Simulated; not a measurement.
# MgSe (zincblende type): Wannier functions and tight-binding models, part 3 of 3

Aim: build maximally localised Wannier functions for MgSe (zincblende type) from several sets of trial orbitals, and check spreads and centres, and how well the models interpolate the bands. The runs, in order: PBE, anion s p, 6×6×6; PBE, anion s p, 4×4×4; PBE, anion p, 6×6×6; PBE, all s p, disentangled, 6×6×6; PBE, cation s and anion p, disentangled, 6×6×6; r2SCAN, anion s p, 6×6×6; r2SCAN, cation s and anion p, disentangled, 6×6×6; r2SCAN, all s p, disentangled, 6×6×6; HSE06, anion s p, 6×6×6; HSE06, all s p, disentangled, 6×6×6 (level, trial orbitals, Wannier mesh).

Plane waves, PAW.

## 8. r2SCAN, cation s and anion p, disentangled, 6×6×6

input.yaml

```yaml
crystal:
  lattice:
    - [0.0, 2.9735414851, 2.9735414851]
    - [2.9735414851, 0.0, 2.9735414851]
    - [2.9735414851, 2.9735414851, 0.0]
  atoms:
    - { symbol: Mg, position: [0.0, 0.0, 0.0] }
    - { symbol: Se, position: [0.25, 0.25, 0.25] }
kpoints:
  mp_grid: { grid: [6, 6, 6] }
  band_path:
    path:
      - [[0.0, 0.0, 0.0], [-0.5, -0.5, -5.254172939425e-17], [-0.375, -0.375, 0.25]]
      - [[-0.375, 2.091938835361e-17, 0.375], [0.0, 0.0, 0.0], [-6.246681166352e-17, 8.212181257888e-18, 0.5], [-0.5, -0.25, 0.25], [-0.5, -0.5, -5.254172939425e-17]]
    npoints: 10
hamiltonian:
  xc: r2scan
scf:
  occupations: { method: fixed }
  n_extra_bands: 6
output:
  forces: false
  stress: false
  eigenvalues: true
  wannier:
    kmesh: [6, 6, 6]
    projections: [{ species: Mg, l: s, shell: 3 }, { species: Se, l: p, shell: 4 }]
    minimise: true
    write_hr: true
    conv_tol: 1.0e-08
    max_iter: 3000
    disentanglement: { window: [-6.14, 19.19], frozen_window: [-3.14, 7.99] }
```

Launch:

```console
> dft run input.yaml --threads 4 --pin off --max-ram 3686MiB --backend cpu --events-out ev --progress --plain --runs-dir out
```

Log, shortened:

```text
Warning: RAYON_NUM_THREADS=4 ignored (pool sized by the plan → 4); use --threads N
scf.n_extra_bands = 6 over 13 filled bands (N_el = 26.0): the run solves 19 bands
[...]
Pseudopotentials: kind: paw
Pseudopotential: Mg, paw, valence charge 10, recommended cutoff 500 eV (meta_gga), Mg.paw
Pseudopotential: Se, paw, valence charge 16, recommended cutoff 500 eV (meta_gga), Se.paw
Functional definition: r2SCAN
[...]
Crystal: 2 atoms, lattice volume = 52.584 Å³
[...]
E sigma→0 (E₀):  -7407.467495 eV
Fermi energy:    3.855204 eV
[...]
--- Band table (eV; the first three rows and the last of 16) ---
  k-point 0: bands = ["-73.3037", "-42.3236", "-42.3236", "-42.3236", "-42.3182", "-42.3182", "-38.4031", "-38.4031", "-38.4031", "-8.1441", "3.8552", "3.8552", "3.8552", "7.1888", "11.6440", "11.6440", "11.6440", "14.7980", "14.7980"]
[...]
Wannier search: line search 1 of at most 3000: gauge-dependent spread (as the search counts it) 0.2027393 Å², largest recent change 1.1e-1 Å² and fall left 6.3e-5 Å² against conv_tol 1.0e-8 Å², 0 stops escaped
```

Wall time 6.3 s (4 threads of Arm Neoverse V1, shared host); peak memory 0.45 GiB.

The windows are typed on the program's own energy scale, on which the last band filled by count tops at 3.86 eV.

The head of wannier.spreads.toml:

```toml
omega_i_ang2 = 9.003894209126173
omega_d_ang2 = 0.0012726805457254316
omega_od_ang2 = 0.16043038579947153
omega_total_ang2 = 9.16559727547137
least_projectability = -1.0472844395180966e-17
b_vectors_match_mmn = true
n_iter = 21
converged = true
rejected_fitted_steps = 0
dis_converged = true
dis_n_iter = 49
dis_n_moved = 1
dis_level_miss = 0.0035065413141827963
```

The functions (centres in Å, on-site energies from the top of the filled bands):

```tsv
n	x	y	z	spread (Å²)	on-site (eV)	nearest atoms	distance (Å)
1	-1.487	-1.487	-1.487	2.978	4.975	4 atoms	2.58
2	1.531	1.399	1.531	2.063	-1.045	Se2	0.11
3	1.399	1.531	1.531	2.063	-1.045	Se2	0.11
4	1.531	1.531	1.399	2.063	-1.045	Se2	0.11
```

Along the path each interpolated band stays within 0.01, 0.01, 0.01, 1.28 eV of the nearest computed level, from the lowest band up; bands outside the frozen window needn't match, and between the mesh's points a coarse mesh lets the others stray too.

Misses of an eV or more mean that the model does not follow those bands.

The least projectability is 0.00: some state is hardly reached by the trial orbitals.

## 9. r2SCAN, all s p, disentangled, 6×6×6

input.yaml: that of step 8 with these lines changed.

```diff
@@ -19,3 +19,3 @@
   occupations: { method: fixed }
-  n_extra_bands: 6
+  n_extra_bands: 8
 output:
@@ -26,3 +26,7 @@
     kmesh: [6, 6, 6]
-    projections: [{ species: Mg, l: s, shell: 3 }, { species: Se, l: p, shell: 4 }]
+    projections:
+      - { species: Se, l: s, shell: 4 }
+      - { species: Se, l: p, shell: 4 }
+      - { species: Mg, l: s, shell: 3 }
+      - { species: Mg, l: p, shell: 3 }
     minimise: true
@@ -31,2 +35,6 @@
     max_iter: 3000
-    disentanglement: { window: [-6.14, 19.19], frozen_window: [-3.14, 7.99] }
+    disentanglement: { window: [-22.14, 23.19], frozen_window: [-4.14, 8.69] }
+  write_density: true
+  write_potential: true
+  elf: true
+  volumetric_format: npy
```

Launch:

```console
> dft run input.yaml --threads 4 --pin off --max-ram 3686MiB --backend cpu --events-out ev --progress --plain --runs-dir out
```

Log:

```text
Warning: RAYON_NUM_THREADS=4 ignored (pool sized by the plan → 4); use --threads N
Mg: the file doesn't list 3p, so it is added from the neutral free atom; the dataset's partial waves leave at most 1.8e-2 of an orbital's norm unspanned inside its sphere
scf.n_extra_bands = 8 over 13 filled bands (N_el = 26.0): the run solves 21 bands
[... 5 set-up lines as earlier in the session ...]
  parameter k0 = 0.174
  parameter k1 = 0.065
  parameter a1 = 4.9479
  exchange = r2scan_x(k0 = k0, k1 = k1, a1 = a1)
  correlation = r2scan_c
Crystal: 2 atoms, lattice volume = 52.584 Å³
Basis set: ecut = 500 eV, 1363 PW (Γ), exchange–correlation on 128×128×128 points (64 copies of the dense FFT grid, shifted against one another)
Bands: 21, of which v1, the nominal top of the filled ones, is band 13 counted from 1 (12 counted from 0)
[... 2 set-up lines as earlier in the session ...]
k-points: 16 of 216 (time reversal used)
[... 3 set-up lines as earlier in the session ...]
PAW frozen core: Mg, regenerated for the run's functional (the file was generated under x = pbe(κ = 0.804, μ = 0.2195149727645171), c = pbe(β = 0.06672455060314922))
PAW frozen core: Se, regenerated for the run's functional (the file was generated under x = pbe(κ = 0.804, μ = 0.2195149727645171), c = pbe(β = 0.06672455060314922))
PAW one-centre angular grid: Mg, 302 points (default); XC on 224 Gauss nodes
PAW one-centre angular grid: Se, 590 points (default); XC on 160 Gauss nodes
[... 2 set-up lines as earlier in the session ...]
Functional: x = r2scan, c = r2scan; τ floored in thin density (d = 2e-4 eV/Å³)
SCF iter   1: F=—  HF=-7407.446139 eV  |F-HF|=—  |Δ(HF+E_count)|=         —  Δρ=5.54e-3  dr2=1.05e-2  dr2_τ=7.14e-3  ethr=1.77e-3  ⟨swp⟩=4.9  Hψ=1392  notcnv=0  defer=91
preconditioner: auto → none  [insulator: Δε(μ)=3.330 eV  Ē_g=14.333 eV  n_scr=14 (ndim 8)  ℏωp=14.5 eV  f_vac=0.123  ε∞_Penn≈2.0]
SCF iter   2: F=—  HF=-7407.467221 eV  |F-HF|=—  |Δ(HF+E_count)|=   2.11e-2  Δρ=1.97e-3  dr2=1.32e-3  dr2_τ=8.10e-5  ethr=4.02e-5  ⟨swp⟩=2.2  Hψ=712  notcnv=0  defer=92
SCF iter   3: F=—  HF=-7407.467471 eV  |F-HF|=—  |Δ(HF+E_count)|=   2.50e-4  Δρ=4.99e-4  dr2=1.16e-4  dr2_τ=4.86e-6  ethr=5.06e-6  ⟨swp⟩=2.0  Hψ=533  notcnv=0  defer=92
SCF iter   4: F=—  HF=-7407.467496 eV  |F-HF|=—  |Δ(HF+E_count)|=   2.53e-5  Δρ=1.15e-4  dr2=5.22e-6  dr2_τ=2.24e-7  ethr=4.45e-7  ⟨swp⟩=3.0  Hψ=488  notcnv=0  defer=92
SCF iter   5: F=—  HF=-7407.467495 eV  |F-HF|=—  |Δ(HF+E_count)|=   8.33e-7  Δρ=2.01e-5  dr2=1.71e-7  dr2_τ=7.74e-9  ethr=2.01e-8  ⟨swp⟩=2.0  Hψ=349  notcnv=0  defer=47
SCF iter   6: F=-7407.467495 eV  HF=-7407.467495 eV  |F-HF|=9.14e-9  |Δ(HF+E_count)|=   1.04e-7  Δρ=4.84e-6  dr2=7.54e-9  dr2_τ=3.38e-10  ethr=3.85e-10  ⟨swp⟩=7.5  Hψ=1400  notcnv=0
SCF 1 converged in 6 iterations: F = -7407.467495 eV  dr2 = 7.54e-9
NSCF: frozen V_eff on 62 k-points
NSCF: frozen V_eff on 19 k-points
the Wannier pass solved 19 of the 216 points of its mesh, and has the states at the others by symmetry: states obtained by the crystal's operations at points that were solved too leave a residual of 2.20e-13 eV (read by the count's bands and the next), within 6.67e-6 eV
NSCF: frozen V_eff on 19 k-points
the Wannier pass solved 19 of the 216 points of its mesh, and has the states at the others by symmetry: states obtained by the crystal's operations at points that were solved too leave a residual of 4.58e-13 eV (read by the count's bands and the next), within 6.67e-6 eV
SCF converged after 6 iterations
Free energy (F): -7407.467495 eV
Harris-Foulkes:  -7407.467495 eV  (|F-HF|=9.14e-9)
Internal energy: -7407.467495 eV  (E = F + TS)
E sigma→0 (E₀):  -7407.467495 eV
Fermi energy:    3.855204 eV
--- Per-component energies (eV) ---
  E_band       = -800.788143
  E_kinetic    = 195.618421
  E_local      = -4411.769993  (includes V_loc(G=0)·N_el)
  E_nonlocal   = -500.592035
  E_hartree    = 1945.143174
  E_xc         = -126.506905
  E_vxc        = -146.494922  (∫ρ·V_xc dr)
  E_paw        = -2220.860649  (= ΣΔE_a)
  E_vpaw       = 164.365884  (= ΣTr[D̂ρ^β])
  E_aug_tail   = -0.000207  (compensation charges beyond the density's cutoff)
  E_vtau       = 7.800092  (kinetic-family band-sum trace: ∫τ·v_τ [+ j·A + Jᵃ·Aᵃ] dr)
  E_ewald      = -2286.708323
  E_core_change = -1.790978  (= ΣΔE_core)
  E_smearing   = -0.000000  (= −TS)
  E_closure    = 0.000000  (closes the sum)
  Σ components = -7407.467495   (vs F -7407.467495, Δ=0.00e0)
--- Band table (eV; the first three rows and the last of 16) ---
  k-point 0: bands = ["-73.3037", "-42.3236", "-42.3236", "-42.3236", "-42.3182", "-42.3182", "-38.4031", "-38.4031", "-38.4031", "-8.1441", "3.8552", "3.8552", "3.8552", "7.1888", "11.6440", "11.6440", "11.6440", "14.7980", "14.7980", "16.5016", "17.2419"]
  k-point 1: bands = ["-73.3037", "-42.3236", "-42.3236", "-42.3235", "-42.3182", "-42.3182", "-38.4036", "-38.4032", "-38.4032", "-8.0125", "2.7252", "3.7546", "3.7546", "8.2356", "11.4586", "11.9048", "11.9048", "14.1018", "14.1018", "16.0140", "18.0394"]
  k-point 2: bands = ["-73.3037", "-42.3235", "-42.3235", "-42.3233", "-42.3182", "-42.3182", "-38.4046", "-38.4034", "-38.4034", "-7.7231", "1.2539", "3.5724", "3.5724", "8.8313", "11.6661", "11.6661", "12.2054", "15.0451", "15.0451", "15.3944", "20.4950"]
  k-point 15: bands = ["-73.3037", "-42.3234", "-42.3232", "-42.3232", "-42.3183", "-42.3182", "-38.4049", "-38.4041", "-38.4039", "-7.3667", "1.2344", "2.2215", "2.5299", "8.8889", "10.6461", "13.0558", "13.4704", "16.2761", "17.7530", "18.1858", "18.8440"]
Wannier search: line search 1 of at most 3000: gauge-dependent spread (as the search counts it) 7.5888365 Å², largest recent change 3.4e0 Å² and fall left 2.7e-2 Å² against conv_tol 1.0e-8 Å², 0 stops escaped
```

Run time: 6.8 s. Hardware: 4 threads of Arm Neoverse V1, shared host; peak memory 0.45 GiB.

The windows are typed on the program's own energy scale, on which the last band filled by count tops at 3.86 eV.

The head of wannier.spreads.toml:

```toml
omega_i_ang2 = 11.519965215732384
omega_d_ang2 = 0.01570834671620822
omega_od_ang2 = 1.3815777104709042
omega_total_ang2 = 12.917251272919497
least_projectability = 0.7585873954393528
b_vectors_match_mmn = true
n_iter = 36
converged = true
rejected_fitted_steps = 1
dis_converged = true
dis_n_iter = 319
dis_n_moved = 0
dis_level_miss = 0.00855654236972213
```

The functions (centres in Å, on-site energies from the top of the filled bands):

```tsv
n	x	y	z	spread (Å²)	on-site (eV)	nearest atoms	distance (Å)
1	1.179	1.179	1.795	1.304	-2.155	Se2	0.53
2	1.795	1.795	1.795	1.304	-2.155	Se2	0.53
3	1.795	1.179	1.179	1.304	-2.155	Se2	0.53
4	1.179	1.795	1.179	1.304	-2.155	Se2	0.53
5	0.672	0.672	-0.672	1.925	6.634	Mg1	1.16
6	-0.672	-0.672	-0.672	1.925	6.634	Mg1	1.16
7	-0.672	0.672	0.672	1.925	6.634	Mg1	1.16
8	0.672	-0.672	0.672	1.925	6.634	Mg1	1.16
```

Along the path each interpolated band stays within 0.03, 0.02, 0.03, 0.01, 0.42, 1.88, 1.10, 1.10 eV of the nearest computed level, from the lowest band up; bands outside the frozen window needn't match, and between the mesh's points a coarse mesh lets the others stray too.

Misses of an eV or more mean that the model does not follow those bands.

## 10. HSE06, anion s p, 6×6×6

input.yaml

```yaml
crystal:
  lattice:
    - [0.0, 2.9735414851, 2.9735414851]
    - [2.9735414851, 0.0, 2.9735414851]
    - [2.9735414851, 2.9735414851, 0.0]
  atoms:
    - { symbol: Mg, position: [0.0, 0.0, 0.0] }
    - { symbol: Se, position: [0.25, 0.25, 0.25] }
kpoints:
  mp_grid: { grid: [6, 6, 6] }
  band_path:
    path:
      - [0.0, 0.0, 0.0]
      - [-0.5, -0.5, 0.0]
      - [-0.375, -0.375, 0.25]
      - [-0.375, 0.0, 0.375]
      - [0.0, 0.0, 0.5]
      - [-0.5, -0.25, 0.25]
    npoints: 1
hamiltonian:
  xc: hse06
scf:
  occupations: { method: fixed }
  n_extra_bands: 6
output:
  forces: false
  stress: false
  eigenvalues: true
  wannier:
    kmesh: [6, 6, 6]
    projections: [{ species: Se, l: s, shell: 4 }, { species: Se, l: p, shell: 4 }]
    minimise: true
    write_hr: true
    conv_tol: 1.0e-08
    max_iter: 3000
  write_density: true
  write_potential: true
  elf: true
  volumetric_format: npy
```

Launch:

```console
> dft run input.yaml --threads 4 --pin off --max-ram 3686MiB --backend cpu --events-out ev --progress --plain --runs-dir out
```

Log, shortened:

```text
Warning: RAYON_NUM_THREADS=4 ignored (pool sized by the plan → 4); use --threads N
scf.n_extra_bands = 6 over 13 filled bands (N_el = 26.0): the run solves 19 bands
[...]
[... 3 set-up lines as earlier in the session ...]
Functional definition: HSE06
[...]
E sigma→0 (E₀):  -7397.387188 eV
Fermi energy:    3.512208 eV
[...]
--- Band table (eV; the first three rows and the last of 16) ---
  k-point 0: bands = ["-75.7769", "-45.5602", "-45.5602", "-45.5602", "-45.5560", "-45.5560", "-40.6695", "-40.6695", "-40.6695", "-9.1563", "3.5122", "3.5122", "3.5122", "7.1322", "11.7449", "11.7449", "11.7449", "15.0264", "15.0264"]
[...]
Wannier search: line search 1 of at most 3000: gauge-dependent spread (as the search counts it) 2.3731804 Å², largest recent change 6.2e-2 Å² and fall left 5.0e-5 Å² against conv_tol 1.0e-8 Å², 0 stops escaped
```

Run time: 73 s. Hardware: 4 threads of Arm Neoverse V1, shared host; peak memory 1.6 GiB.

wannier.win names the bands that the functions span: 10-13 (counted from 1; 13 are filled).

The head of wannier.spreads.toml:

```toml
omega_i_ang2 = 5.336077479351118
omega_d_ang2 = 0.00021805610804863346
omega_od_ang2 = 0.8347365943325853
omega_total_ang2 = 6.171032129791752
least_projectability = 0.9467182893480306
b_vectors_match_mmn = true
n_iter = 23
converged = true
rejected_fitted_steps = 1
```

The functions (centres in Å, on-site energies from the top of the filled bands):

```tsv
n	x	y	z	spread (Å²)	on-site (eV)	nearest atoms	distance (Å)
1	1.118	1.856	1.856	1.543	-4.165	Se2	0.64
2	1.856	1.118	1.856	1.543	-4.165	Se2	0.64
3	1.118	1.118	1.118	1.543	-4.165	Se2	0.64
4	1.856	1.856	1.118	1.543	-4.165	Se2	0.64
```

## 11. HSE06, all s p, disentangled, 6×6×6

input.yaml: that of step 10 with these lines changed.

```diff
@@ -23,3 +23,3 @@
   occupations: { method: fixed }
-  n_extra_bands: 6
+  n_extra_bands: 8
 output:
@@ -30,3 +30,7 @@
     kmesh: [6, 6, 6]
-    projections: [{ species: Se, l: s, shell: 4 }, { species: Se, l: p, shell: 4 }]
+    projections:
+      - { species: Se, l: s, shell: 4 }
+      - { species: Se, l: p, shell: 4 }
+      - { species: Mg, l: s, shell: 3 }
+      - { species: Mg, l: p, shell: 3 }
     minimise: true
@@ -35,2 +39,3 @@
     max_iter: 3000
+    disentanglement: { window: [-22.49, 23.13], frozen_window: [-4.49, 8.63] }
   write_density: true
```

Launch:

```console
> dft run input.yaml --threads 4 --pin off --max-ram 3686MiB --backend cpu --events-out ev --progress --plain --runs-dir out
```

Log, shortened:

```text
Warning: RAYON_NUM_THREADS=4 ignored (pool sized by the plan → 4); use --threads N
Mg: the file doesn't list 3p, so it is added from the neutral free atom; the dataset's partial waves leave at most 1.8e-2 of an orbital's norm unspanned inside its sphere
scf.n_extra_bands = 8 over 13 filled bands (N_el = 26.0): the run solves 21 bands
[...]
[... 2 set-up lines as earlier in the session ...]
[...]
Free energy (F): -7397.387188 eV
Frozen-core exchange: fock
[...]
E sigma→0 (E₀):  -7397.387188 eV
Fermi energy:    3.512190 eV
[...]
--- Band table (eV; the first three rows and the last of 16) ---
[... band rows left out ...]
[...]
Wannier search: line search 1 of at most 3000: gauge-dependent spread (as the search counts it) 7.5544081 Å², largest recent change 3.4e0 Å² and fall left 2.7e-2 Å² against conv_tol 1.0e-8 Å², 0 stops escaped
```

Run time: 2.1 min. Hardware: 4 threads of Arm Neoverse V1, shared host; peak memory 1.5 GiB.

The windows are typed on the program's own energy scale, on which the last band filled by count tops at 3.51 eV.

The head of wannier.spreads.toml:

```toml
omega_i_ang2 = 11.37390877049944
omega_d_ang2 = 0.014463209548872766
omega_od_ang2 = 1.3742289149662616
omega_total_ang2 = 12.762600895014575
least_projectability = 0.7542682729258859
b_vectors_match_mmn = true
n_iter = 33
converged = true
rejected_fitted_steps = 0
dis_converged = true
dis_n_iter = 312
dis_n_moved = 0
dis_level_miss = 0.008503848165225269
```

The functions (centres in Å, on-site energies from the top of the filled bands):

```tsv
n	x	y	z	spread (Å²)	on-site (eV)	nearest atoms	distance (Å)
1	1.179	1.179	1.794	1.303	-2.279	Se2	0.53
2	1.794	1.794	1.794	1.303	-2.279	Se2	0.53
3	1.794	1.179	1.179	1.303	-2.279	Se2	0.53
4	1.179	1.794	1.179	1.303	-2.279	Se2	0.53
5	0.670	0.670	-0.670	1.888	6.970	Mg1	1.16
6	-0.670	-0.670	-0.670	1.888	6.970	Mg1	1.16
7	-0.670	0.670	0.670	1.888	6.970	Mg1	1.16
8	0.670	-0.670	0.670	1.888	6.970	Mg1	1.16
```

## 12. All runs side by side

```tsv
run	functions	total spread (Å²)	invariant part (Å²)	mean spread (Å²)	largest miss of a band (eV)	time
PBE, anion s p, 6×6×6	4	6.363	5.534	1.591	0.04	1.6 s
PBE, anion s p, 4×4×4	4	5.925	5.092	1.481	0.13	1.4 s
PBE, anion p, 6×6×6	3	6.700	6.615	2.233	0.04	1.6 s
PBE, all s p, disentangled, 6×6×6	8	12.601	11.240	1.575	1.99	5.7 s
PBE, cation s and anion p, disentangled, 6×6×6	4	9.212	9.047	2.303	1.18	3.6 s
r2SCAN, anion s p, 6×6×6	4	6.178	5.325	1.545	0.03	3.3 s
r2SCAN, cation s and anion p, disentangled, 6×6×6	4	9.166	9.004	2.291	1.28	6.3 s
r2SCAN, all s p, disentangled, 6×6×6	8	12.917	11.520	1.615	1.88	6.8 s
HSE06, anion s p, 6×6×6	4	6.171	5.336	1.543	not checked	73 s
HSE06, all s p, disentangled, 6×6×6	8	12.763	11.374	1.595	not checked	2.1 min
```

## 13. Outcome

This closing draws on all 3 parts.

| quantity | value |
| --- | --- |
| total spread, PBE, anion s p, 6×6×6 | 6.36 Å² over 4 functions |
| total spread, PBE, anion s p, 4×4×4 | 5.93 Å² over 4 functions |
| total spread, PBE, anion p, 6×6×6 | 6.70 Å² over 3 functions |
| total spread, PBE, all s p, disentangled, 6×6×6 | 12.60 Å² over 8 functions |
| total spread, PBE, cation s and anion p, disentangled, 6×6×6 | 9.21 Å² over 4 functions |
| total spread, r2SCAN, anion s p, 6×6×6 | 6.18 Å² over 4 functions |
| total spread, r2SCAN, cation s and anion p, disentangled, 6×6×6 | 9.17 Å² over 4 functions |
| total spread, r2SCAN, all s p, disentangled, 6×6×6 | 12.92 Å² over 8 functions |
| total spread, HSE06, anion s p, 6×6×6 | 6.17 Å² over 4 functions |
| total spread, HSE06, all s p, disentangled, 6×6×6 | 12.76 Å² over 8 functions |
| centres of the first set | 0.64 Å from the nearest atom |

**Reading.** With PBE, anion s p, 6×6×6 the 4 functions move off the atoms, with a mean spread of 1.59 Å²; 87 % of the total is gauge invariant. The total spread goes from 5.93 Å² on 4×4×4 to 6.36 Å² on 6×6×6: finite differences in k understate it on coarse meshes, while the largest miss of a band goes from 0.13 to 0.04 eV. On one set and mesh the functional gives 6.36 (PBE), 6.18 (r2SCAN), 6.17 (HSE06) Å². The disentangled models miss some band by up to 2.0 eV, which may lie outside their frozen windows.
